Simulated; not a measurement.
# F2H4W: molecular dynamics

Aim: follow the molecule's vibrations and see whether its bonds hold. The start is relaxed first. Runs: 150 steps of 0.25 fs under a Nosé-Hoover thermostat at 50 K; 150 steps of 1 fs under a Nosé-Hoover thermostat at 400 K.

All numbers below are computed with an electronic-structure code (RKS BLYP/def2-SVP).

### 1 Starting point

Bond lengths: W1–H2 1.720 Å, W1–H3 1.720 Å, W1–H4 1.720 Å, W1–F5 1.850 Å, W1–F6 1.850 Å, W1–H7 1.720 Å. Angles (14 of 15 angles, heavy atoms first): F5–W1–F6 90.0°, H2–W1–F5 90.0°, H2–W1–F6 90.0°, H3–W1–F5 180.0°, H3–W1–F6 90.0°, H4–W1–F5 90.0°, H4–W1–F6 180.0°, F5–W1–H7 90.0°, F6–W1–H7 90.0°, H2–W1–H3 90.0°, H2–W1–H4 90.0°, H2–W1–H7 180.0°, H3–W1–H4 90.0°, H3–W1–H7 90.0°.

As a file:

```xyz
7

W     0.0000    0.0000    0.0000
H     0.0000    0.0000    1.7200
H     1.7200    0.0000    0.0000
H     0.0000    1.7200    0.0000
F    -1.8500    0.0000    0.0000
F     0.0000   -1.8500    0.0000
H     0.0000    0.0000   -1.7200
```

### 2 Relaxing the start

input.yaml reads:

```yaml
crystal:
  periodic: [false, false, false]
  atoms:
    - { symbol: W, position_ang: [0.0, 0.0, 0.0] }
    - { symbol: H, position_ang: [0.0, 0.0, 1.72] }
    - { symbol: H, position_ang: [1.72, 0.0, 0.0] }
    - { symbol: H, position_ang: [0.0, 1.72, 0.0] }
    - { symbol: F, position_ang: [-1.85, 0.0, 0.0] }
    - { symbol: F, position_ang: [0.0, -1.85, 0.0] }
    - { symbol: H, position_ang: [0.0, 0.0, -1.72] }
basis:
  gaussian: { orbitals: def2-SVP }
hamiltonian:
  xc: blyp
relax:
  f_tol: 0.02
  max_steps: 40
```

Command:

```
dft run input.yaml --threads 1 --pin off --max-ram 2048MiB --backend cpu --events-out ev --progress --plain --runs-dir out
```

The log of the run, shortened:

```text
Warning: RAYON_NUM_THREADS=1 ignored (pool sized by the plan → 1); use --threads N
[...]
Functional definition: BLYP
[...]
835 factors; their error is unknown
[...]
mean field -7316.15402085 eV, -268.8637011990 hartree, gradient 2.8e-5 eV, S^2 0.000000; 10 other end points of the search recorded, 0 dependent functions left out
[...]
reference -7316.15441300 eV, -268.8637156103 hartree; 18, 18 occupied and 62, 62 virtual orbitals, 835 factors
relax step   1: F+E_penalty+E_count = -7316.15402085 eV  Δ(F+E_penalty+E_count) = +0.000e0 eV  max|allowed force component| = 2.984e0 eV/Å  Δτ_max = 0.0000 Å  (322 SCF iters, accepted)
[...]
relax step   3: F+E_penalty+E_count = -7318.64984971 eV  Δ(F+E_penalty+E_count) = -1.047e0 eV  max|allowed force component| = 1.854e0 eV/Å  Δτ_max = 0.1950 Å  (37 SCF iters, accepted)
[...]
relax step   5: F+E_penalty+E_count = -7319.67808565 eV  Δ(F+E_penalty+E_count) = -2.909e-1 eV  max|allowed force component| = 6.094e-1 eV/Å  Δτ_max = 0.1116 Å  (39 SCF iters, accepted)
[...]
relax step   7: F+E_penalty+E_count = -7319.74920388 eV  Δ(F+E_penalty+E_count) = -6.618e-2 eV  max|allowed force component| = 1.106e-1 eV/Å  Δτ_max = 0.0335 Å  (33 SCF iters, accepted)
[...]
relax step   8: F+E_penalty+E_count = -7319.75081669 eV  Δ(F+E_penalty+E_count) = -1.613e-3 eV  max|allowed force component| = 2.443e-2 eV/Å  Δτ_max = 0.0084 Å  (34 SCF iters, accepted)
[...]
relax step   9: F+E_penalty+E_count = -7319.75088469 eV  Δ(F+E_penalty+E_count) = -6.800e-5 eV  max|allowed force component| = 4.792e-3 eV/Å  Δτ_max = 0.0032 Å  (35 SCF iters, accepted)
835 factors; their error is unknown
[...]
mean field -7319.75088469 eV, -268.9958835071 hartree, gradient 1.3e-5 eV, S^2 0.000000; 1 other end points of the search recorded, 0 dependent functions left out
[...]
reference -7319.75125922 eV, -268.9958972709 hartree; 18, 18 occupied and 62, 62 virtual orbitals, 835 factors
Total energy: -7319.75125922 eV, -268.9958972709 hartree
Atom 0 at    -0.340342    -0.340342    -0.000000 Å, force    -0.004792    -0.004792     0.000000 eV/Å
Atom 1 at     0.269460     0.269460     1.449774 Å, force     0.001123     0.001123     0.000742 eV/Å
Atom 2 at     1.315151     0.037786    -0.000000 Å, force     0.000583     0.002282    -0.000000 eV/Å
Atom 3 at     0.037786     1.315151     0.000000 Å, force     0.002282     0.000583    -0.000000 eV/Å
Atom 4 at    -2.090048     0.408532     0.000000 Å, force     0.001409    -0.001727     0.000000 eV/Å
Atom 5 at     0.408532    -2.090048     0.000000 Å, force    -0.001727     0.001409     0.000000 eV/Å
Atom 6 at     0.269460     0.269460    -1.449774 Å, force     0.001123     0.001123    -0.000742 eV/Å
Dipole moment:    -0.236400    -0.236400    -0.000000 e Å
```

Wall time 32 s (1 thread of Arm Neoverse V2, shared host); peak memory 0.15 GiB.

The steps of the relaxation:

```
step  energy from step 1 (eV)  largest force component (eV/Å)
   1                   0.0000                          2.9840
   2                  -1.4488                          1.1124
   3                  -2.4958                          1.8543
   4                  -3.2331                          1.5270
   5                  -3.5241                          0.6094
   6                  -3.5290                          1.3063
   7                  -3.5952                          0.1106
   8                  -3.5968                          0.0244
   9                  -3.5969                          0.0048
```

Step 1 is the start.

After: Bond lengths: W1–H2 1.687 Å, W1–H3 1.698 Å, W1–H4 1.698 Å, W1–F5 1.903 Å, W1–F6 1.903 Å, W1–H7 1.687 Å. Angles (14 of 15 angles, heavy atoms first): F5–W1–F6 136.3°, H2–W1–F5 101.0°, H2–W1–F6 101.0°, H3–W1–F5 144.0°, H3–W1–F6 79.7°, H4–W1–F5 79.7°, H4–W1–F6 144.0°, F5–W1–H7 101.0°, F6–W1–H7 101.0°, H2–W1–H3 64.3°, H2–W1–H4 64.3°, H2–W1–H7 118.5°, H3–W1–H4 64.3°, H3–W1–H7 64.3°.

### 3 Run 1

150 steps of 0.25 fs under a Nosé-Hoover thermostat at 50 K, from the relaxed start.

input.yaml reads:

```yaml
crystal:
  periodic: [false, false, false]
  atoms:
    - { symbol: W, position_ang: [-0.340342, -0.340342, 0.0] }
    - { symbol: H, position_ang: [0.26946, 0.26946, 1.449774] }
    - { symbol: H, position_ang: [1.315151, 0.037786, 0.0] }
    - { symbol: H, position_ang: [0.037786, 1.315151, 0.0] }
    - { symbol: F, position_ang: [-2.090048, 0.408532, 0.0] }
    - { symbol: F, position_ang: [0.408532, -2.090048, 0.0] }
    - { symbol: H, position_ang: [0.26946, 0.26946, -1.449774] }
basis:
  gaussian: { orbitals: def2-SVP }
hamiltonian:
  xc: blyp
md:
  timestep: 0.25
  n_steps: 150
  ensemble: nvt_nose_hoover
  temperature: 50.0
  initial_velocities: maxwell_boltzmann
  seed: 509087
  nose_hoover: { tau: 50.0, chain_length: 1 }
```

Command:

```
dft run input.yaml --threads 1 --pin off --max-ram 2048MiB --backend cpu --events-out ev --progress --plain --runs-dir out
```

The log of the run, shortened:

```text
Warning: RAYON_NUM_THREADS=1 ignored (pool sized by the plan → 1); use --threads N
[...]
[... 1 set-up line as earlier in the session ...]
[...]
835 factors; their error is unknown
[...]
mean field -7319.75088469 eV, -268.9958835070 hartree, gradient 2.5e-5 eV, S^2 0.000000; 0 other end points of the search recorded, 0 dependent functions left out
[...]
reference -7319.75125922 eV, -268.9958972708 hartree; 18, 18 occupied and 62, 62 virtual orbitals, 835 factors
md step     0: t =     0.00 fs  T =    50.0 K  F+E_penalty+E_count = -7319.75088469 eV  E_kin = 0.032315 eV  conserved = -7319.71856969 eV  (31 SCF iters)
[...]
md step    19: t =     4.75 fs  T =    29.7 K  F+E_penalty+E_count = -7319.73771529 eV  E_kin = 0.019186 eV  conserved = -7319.71855166 eV  (37 SCF iters)
[...]
md step    38: t =     9.50 fs  T =    31.0 K  F+E_penalty+E_count = -7319.73844942 eV  E_kin = 0.020054 eV  conserved = -7319.71856171 eV  (37 SCF iters)
[...]
md step    57: t =    14.25 fs  T =    35.0 K  F+E_penalty+E_count = -7319.74076850 eV  E_kin = 0.022640 eV  conserved = -7319.71856017 eV  (36 SCF iters)
[...]
md step    74: t =    18.50 fs  T =    33.6 K  F+E_penalty+E_count = -7319.73939180 eV  E_kin = 0.021707 eV  conserved = -7319.71855870 eV  (37 SCF iters)
md step    75: t =    18.75 fs  T =    32.2 K  F+E_penalty+E_count = -7319.73847927 eV  E_kin = 0.020820 eV  conserved = -7319.71855724 eV  (37 SCF iters)
```

### 4 The log goes on: dynamics from the start

Output, continued, shortened:

```text
md step    76: t =    19.00 fs  T =    30.9 K  F+E_penalty+E_count = -7319.73759035 eV  E_kin = 0.019956 eV  conserved = -7319.71855577 eV  (37 SCF iters)
[...]
md step    94: t =    23.50 fs  T =    30.1 K  F+E_penalty+E_count = -7319.73664821 eV  E_kin = 0.019440 eV  conserved = -7319.71856239 eV  (36 SCF iters)
[...]
md step   112: t =    28.00 fs  T =    24.1 K  F+E_penalty+E_count = -7319.73218758 eV  E_kin = 0.015574 eV  conserved = -7319.71855047 eV  (38 SCF iters)
[...]
md step   130: t =    32.50 fs  T =    39.4 K  F+E_penalty+E_count = -7319.74129593 eV  E_kin = 0.025456 eV  conserved = -7319.71856682 eV  (36 SCF iters)
[...]
md step   148: t =    37.00 fs  T =    29.6 K  F+E_penalty+E_count = -7319.73401693 eV  E_kin = 0.019161 eV  conserved = -7319.71855087 eV  (36 SCF iters)
[...]
md step   149: t =    37.25 fs  T =    29.9 K  F+E_penalty+E_count = -7319.73415631 eV  E_kin = 0.019350 eV  conserved = -7319.71855133 eV  (35 SCF iters)
[...]
md step   150: t =    37.50 fs  T =    30.4 K  F+E_penalty+E_count = -7319.73440323 eV  E_kin = 0.019647 eV  conserved = -7319.71855204 eV  (32 SCF iters)
Total energy: -7319.73477768 eV, -268.9952915854 hartree
Atom 0 at    -0.343871    -0.345602     0.011397 Å, force     0.242522     0.677791    -0.027760 eV/Å
Atom 1 at     0.327443     0.428057     1.381743 Å, force    -0.058922    -0.175715    -0.226147 eV/Å
Atom 2 at     1.317192     0.011426    -0.168875 Å, force    -0.196759     0.050374     0.073705 eV/Å
Atom 3 at     0.025175     1.301333    -0.178676 Å, force     0.048493    -0.081240    -0.060317 eV/Å
Atom 4 at    -2.085618     0.445090    -0.039165 Å, force     0.190162    -0.259018    -0.025877 eV/Å
Atom 5 at     0.440100    -2.073680    -0.044376 Å, force    -0.098924    -0.185334     0.010542 eV/Å
Atom 6 at     0.187151     0.112803    -1.538241 Å, force    -0.126573    -0.026858     0.255854 eV/Å
Dipole moment:    -0.231548    -0.248249     0.094878 e Å
```

It took 6.6 min on 1 thread of Arm Neoverse V2, shared host; peak memory 0.14 GiB.

### 5 The trajectory

One step in 6; energies are changes from step 0:

```
time (fs)  T (K)  potential energy change (meV/atom)  conserved energy change (meV/atom)
      0.0     50                                 0.0                                0.00
      1.5     46                                 0.4                                0.00
      3.0     36                                 1.3                                0.00
      4.5     30                                 1.8                                0.00
      6.0     30                                 1.9                                0.00
      7.5     33                                 1.6                                0.00
      9.0     32                                 1.7                                0.00
     10.5     28                                 2.0                                0.00
     12.0     26                                 2.2                                0.00
     13.5     31                                 1.8                                0.00
     15.0     39                                 1.1                                0.00
     16.5     41                                 0.9                                0.00
     18.0     36                                 1.4                                0.00
     19.5     28                                 2.1                                0.00
     21.0     25                                 2.5                                0.00
     22.5     27                                 2.3                                0.00
     24.0     31                                 2.0                                0.00
     25.5     30                                 2.1                                0.00
     27.0     26                                 2.5                                0.00
     28.5     24                                 2.7                                0.00
     30.0     29                                 2.2                                0.00
     31.5     37                                 1.6                                0.00
     33.0     39                                 1.4                                0.00
     34.5     35                                 1.8                                0.00
     36.0     30                                 2.3                                0.00
     37.5     30                                 2.4                                0.00
```

time (fs), T (K) and a bar:
```
      0.0         50 ##############################
      1.8         44 #######################
      3.2         35 #############
      5.0         29 ######
      6.5         31 ########
      8.2         33 ##########
      9.8         30 #######
     11.5         26 ##
     13.0         29 #####
     14.8         38 ################
     16.2         42 ####################
     18.0         36 ##############
     19.5         28 #####
     21.2         25 #
     22.8         28 ####
     24.5         31 ########
     26.0         29 #####
     27.8         24 
     29.2         26 ##
     31.0         35 ############
     32.5         39 ##################
     34.2         36 ##############
     35.8         31 ########
     37.5         30 #######
```

### 6 Frames from the trajectory

Positions (Å) and forces (eV/Å):

```xyz
7
time_fs=4.8 T=30 dE=0.0132
W    -0.342   -0.341    0.001    0.494    0.163    0.007
H     0.259    0.320    1.456   -0.064   -0.161   -0.237
H     1.329    0.030   -0.033   -0.187    0.034    0.083
H     0.015    1.324   -0.001    0.085   -0.082   -0.101
F    -2.084    0.414   -0.004   -0.098   -0.017   -0.008
F     0.416   -2.092   -0.006   -0.082    0.111    0.005
H     0.282    0.236   -1.478   -0.148   -0.049    0.250
7
time_fs=9.5 T=31 dE=0.0124
W    -0.343   -0.341    0.003    0.046   -0.376    0.036
H     0.240    0.342    1.422    0.118   -0.004    0.112
H     1.310    0.030   -0.049    0.038    0.092    0.101
H     0.010    1.319   -0.022    0.113   -0.011   -0.135
F    -2.079    0.419   -0.007   -0.209    0.018   -0.020
F     0.423   -2.092   -0.012   -0.107    0.154    0.011
H     0.269    0.197   -1.464    0.003    0.129   -0.106
7
time_fs=14.0 T=34 dE=0.0110
W    -0.344   -0.342    0.004   -0.006   -0.410    0.047
H     0.241    0.359    1.407    0.138    0.054    0.195
H     1.297    0.046   -0.046    0.150    0.024    0.044
H     0.026    1.310   -0.068    0.023    0.019   -0.075
F    -2.076    0.425   -0.011   -0.248    0.029   -0.033
F     0.429   -2.091   -0.018   -0.111    0.149    0.017
H     0.255    0.182   -1.466    0.053    0.135   -0.195
7
time_fs=18.8 T=32 dE=0.0124
W    -0.344   -0.343    0.005    0.666    0.301    0.000
H     0.267    0.384    1.421   -0.087   -0.123   -0.186
H     1.308    0.066   -0.034   -0.073   -0.146   -0.049
H     0.046    1.303   -0.130   -0.105   -0.026    0.054
F    -2.076    0.430   -0.016   -0.188   -0.024   -0.045
F     0.433   -2.088   -0.024   -0.118    0.109    0.022
H     0.246    0.189   -1.498   -0.094   -0.091    0.204
7
time_fs=23.5 T=30 dE=0.0142
W    -0.344   -0.344    0.007    0.419    0.279    0.009
H     0.279    0.388    1.405   -0.062   -0.038   -0.087
H     1.308    0.059   -0.032   -0.061   -0.121   -0.125
H     0.047    1.293   -0.183   -0.088    0.032    0.150
F    -2.078    0.436   -0.021   -0.090   -0.078   -0.054
F     0.437   -2.084   -0.029   -0.103    0.020    0.026
H     0.222    0.181   -1.498   -0.014   -0.093    0.081
7
time_fs=28.0 T=24 dE=0.0187
W    -0.344   -0.345    0.008   -0.345   -0.134    0.059
H     0.281    0.386    1.376    0.117    0.157    0.232
H     1.299    0.029   -0.054    0.133    0.060   -0.139
H     0.032    1.289   -0.205    0.028    0.080    0.151
F    -2.081    0.441   -0.026    0.014   -0.128   -0.055
F     0.439   -2.079   -0.034   -0.086   -0.078    0.027
H     0.196    0.158   -1.485    0.139    0.043   -0.276
7
time_fs=32.8 T=39 dE=0.0096
W    -0.344   -0.345    0.010   -0.107    0.317    0.003
H     0.301    0.409    1.382    0.018   -0.023   -0.037
H     1.310    0.009   -0.106   -0.019    0.122   -0.053
H     0.020    1.298   -0.199    0.085   -0.037    0.063
F    -2.084    0.444   -0.032    0.133   -0.213   -0.042
F     0.440   -2.076   -0.039   -0.100   -0.145    0.022
H     0.192    0.137   -1.514   -0.010   -0.020    0.045
7
time_fs=37.5 T=30 dE=0.0165
W    -0.344   -0.346    0.011    0.242    0.678   -0.028
H     0.327    0.428    1.382   -0.059   -0.176   -0.226
H     1.317    0.011   -0.169   -0.197    0.050    0.074
H     0.025    1.301   -0.179    0.049   -0.081   -0.060
F    -2.086    0.445   -0.039    0.190   -0.259   -0.026
F     0.440   -2.074   -0.044   -0.099   -0.185    0.011
H     0.187    0.113   -1.538   -0.127   -0.027    0.256
```

On run 1: Against a set 50 K the second half averages 30 K with a spread of 4 K; 2 meV/atom has gone into potential energy, and a thermostat that acts over some 50 fs has not made it up in 38 fs. The conserved energy strays from its start by at most 0.00 meV/atom, under 0.1 % of the mean kinetic energy, which is good for a step of 0.25 fs. The bonding pattern survives the run.

### 7 Run 2

150 steps of 1 fs under a Nosé-Hoover thermostat at 400 K, starting from the last frame of an earlier run, with new velocities.

input.yaml reads:

```yaml
crystal:
  periodic: [false, false, false]
  atoms:
    - { symbol: W, position_ang: [-0.343871, -0.345602, 0.011397] }
    - { symbol: H, position_ang: [0.327443, 0.428057, 1.381743] }
    - { symbol: H, position_ang: [1.317192, 0.011426, -0.168875] }
    - { symbol: H, position_ang: [0.025175, 1.301333, -0.178676] }
    - { symbol: F, position_ang: [-2.085618, 0.44509, -0.039165] }
    - { symbol: F, position_ang: [0.4401, -2.07368, -0.044376] }
    - { symbol: H, position_ang: [0.187151, 0.112803, -1.538241] }
basis:
  gaussian: { orbitals: def2-SVP }
hamiltonian:
  xc: blyp
md:
  timestep: 1.0
  n_steps: 150
  ensemble: nvt_nose_hoover
  temperature: 400.0
  initial_velocities: maxwell_boltzmann
  seed: 935668
  nose_hoover: { tau: 300.0, chain_length: 3 }
```

Command:

```
dft run input.yaml --threads 1 --pin off --max-ram 2048MiB --backend cpu --events-out ev --progress --plain --runs-dir out
```

The log of the run, shortened:

```text
Warning: RAYON_NUM_THREADS=1 ignored (pool sized by the plan → 1); use --threads N
[...]
[... 1 set-up line as earlier in the session ...]
[...]
835 factors; their error is unknown
[...]
mean field -7319.73439830 eV, -268.9952776433 hartree, gradient 2.0e-5 eV, S^2 0.000000; 0 other end points of the search recorded, 0 dependent functions left out
[...]
reference -7319.73477344 eV, -268.9952914295 hartree; 18, 18 occupied and 62, 62 virtual orbitals, 835 factors
md step     0: t =     0.00 fs  T =   400.0 K  F+E_penalty+E_count = -7319.73439830 eV  E_kin = 0.258520 eV  conserved = -7319.47587830 eV  (30 SCF iters)
[...]
md step    19: t =    19.00 fs  T =   199.7 K  F+E_penalty+E_count = -7319.60166437 eV  E_kin = 0.129094 eV  conserved = -7319.47282107 eV  (33 SCF iters)
[...]
md step    38: t =    38.00 fs  T =   135.7 K  F+E_penalty+E_count = -7319.55866323 eV  E_kin = 0.087724 eV  conserved = -7319.47194478 eV  (34 SCF iters)
[...]
md step    57: t =    57.00 fs  T =   308.7 K  F+E_penalty+E_count = -7319.67186426 eV  E_kin = 0.199506 eV  conserved = -7319.47485840 eV  (33 SCF iters)
[...]
md step    74: t =    74.00 fs  T =   308.3 K  F+E_penalty+E_count = -7319.67027075 eV  E_kin = 0.199256 eV  conserved = -7319.47515222 eV  (33 SCF iters)
md step    75: t =    75.00 fs  T =   284.5 K  F+E_penalty+E_count = -7319.65458223 eV  E_kin = 0.183895 eV  conserved = -7319.47495856 eV  (33 SCF iters)
```

### 8 The output, continued: dynamics from the last frame of an earlier run

Output, continued, shortened:

```text
md step    76: t =    76.00 fs  T =   233.2 K  F+E_penalty+E_count = -7319.61970252 eV  E_kin = 0.150698 eV  conserved = -7319.47339344 eV  (33 SCF iters)
[...]
md step    94: t =    94.00 fs  T =   125.1 K  F+E_penalty+E_count = -7319.54580488 eV  E_kin = 0.080847 eV  conserved = -7319.47158744 eV  (32 SCF iters)
[...]
md step   112: t =   112.00 fs  T =   256.1 K  F+E_penalty+E_count = -7319.63054967 eV  E_kin = 0.165513 eV  conserved = -7319.47420915 eV  (33 SCF iters)
[...]
md step   130: t =   130.00 fs  T =   610.5 K  F+E_penalty+E_count = -7319.85508323 eV  E_kin = 0.394581 eV  conserved = -7319.47463711 eV  (33 SCF iters)
[...]
md step   148: t =   148.00 fs  T =   803.7 K  F+E_penalty+E_count = -7319.97044057 eV  E_kin = 0.519421 eV  conserved = -7319.47371922 eV  (33 SCF iters)
[...]
md step   149: t =   149.00 fs  T =   762.3 K  F+E_penalty+E_count = -7319.94280122 eV  E_kin = 0.492669 eV  conserved = -7319.47322545 eV  (33 SCF iters)
[...]
md step   150: t =   150.00 fs  T =   726.3 K  F+E_penalty+E_count = -7319.91910376 eV  E_kin = 0.469406 eV  conserved = -7319.47315574 eV  (31 SCF iters)
Total energy: -7319.91948738 eV, -269.0020795415 hartree
Atom 0 at    -0.301617    -0.298507     0.012519 Å, force    -0.229377     0.771027     0.142610 eV/Å
Atom 1 at    -0.028231    -0.210752     1.734542 Å, force     0.181017     0.282579    -0.573977 eV/Å
Atom 2 at     0.866857    -0.267417    -1.239864 Å, force     0.147134    -0.129129     0.472811 eV/Å
Atom 3 at     1.052791     0.723076     0.473813 Å, force    -0.678303    -0.195742    -0.311200 eV/Å
Atom 4 at    -2.176830     0.077814    -0.109084 Å, force     0.832529    -0.067428     0.004943 eV/Å
Atom 5 at     0.132924    -2.136554    -0.004927 Å, force    -0.171342     0.267523    -0.481680 eV/Å
Atom 6 at    -0.232081     1.126832    -1.102937 Å, force    -0.081658    -0.928829     0.746494 eV/Å
Dipole moment:    -0.053116    -0.060923     0.083327 e Å
```

Wall time 6.9 min (1 thread of Arm Neoverse V2, shared host); peak memory 0.13 GiB.

[end of part 1 of 2]
